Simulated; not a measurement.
# AgPt3: the cost of one run

Program: an electronic-structure code. Level of theory: DFT PBE, scalar-relativistic, plane waves, PAW. These are calculated values, not measurements.

### 1 The starting structure

Symmetry: Fm-3m, No. 225, cubic system. The conventional cell has a = 6.332 Å, b = 6.332 Å, c = 6.332 Å, α = 90.00°, β = 90.00°, γ = 90.00°. Around Ag (site symmetry m-3m) lie 8 Pt at 2.74 Å. Pt (site symmetry m-3m) is surrounded by 8 Pt at 2.74 Å. Pt (site symmetry -43m) has 4 Ag at 2.74 Å and 4 Pt at 2.74 Å as nearest neighbours.

As a file:

```cif
data_structure
_symmetry_space_group_name_H-M 'P 1'
_symmetry_Int_Tables_number 1
_cell_length_a 4.4773
_cell_length_b 4.4773
_cell_length_c 4.4773
_cell_angle_alpha 60.000
_cell_angle_beta 60.000
_cell_angle_gamma 60.000
_cell_volume 63.47
loop_
_atom_site_label
_atom_site_type_symbol
_atom_site_fract_x
_atom_site_fract_y
_atom_site_fract_z
_atom_site_occupancy
Ag1 Ag 0.00000 0.00000 0.00000 1
Pt1 Pt 0.50000 0.50000 0.50000 1
Pt2 Pt 0.25000 0.25000 0.25000 1
Pt3 Pt 0.75000 0.75000 0.75000 1
```

(A quick probe on a coarse mesh, which set the mesh and smearing, is not shown.)

### 3 A loose first relaxation

Input file input.yaml:

```yaml
crystal:
  lattice:
    - [0.0, 3.1659608445, 3.1659608445]
    - [3.1659608445, 0.0, 3.1659608445]
    - [3.1659608445, 3.1659608445, 0.0]
  atoms:
    - { symbol: Ag, position: [0.0, 0.0, 0.0] }
    - { symbol: Pt, position: [0.5, 0.5, 0.5] }
    - { symbol: Pt, position: [0.25, 0.25, 0.25] }
    - { symbol: Pt, position: [0.75, 0.75, 0.75] }
basis:
  ecutwfc: 420
kpoints:
  mp_grid: { grid: [6, 6, 6] }
hamiltonian:
  xc: pbe
scf:
  occupations: { method: gaussian, width: 0.1 }
  lower_state_search: "off"
output:
  forces: true
  stress: true
  eigenvalues: true
relax:
  adjacent_minimum: "off"
  f_tol: 0.04
  max_steps: 70
  cell: { stress_tol: 0.4 }
```

Started as:

```sh
$ dft run input.yaml --threads 1 --pin off --max-ram 2560MiB --backend cpu --events-out ev --progress --plain --runs-dir out
```

Q: Estimate wall time and peak memory on 1 thread of Arm Neoverse V1, shared host.

About 11 s, with a peak of 0.36 GiB.
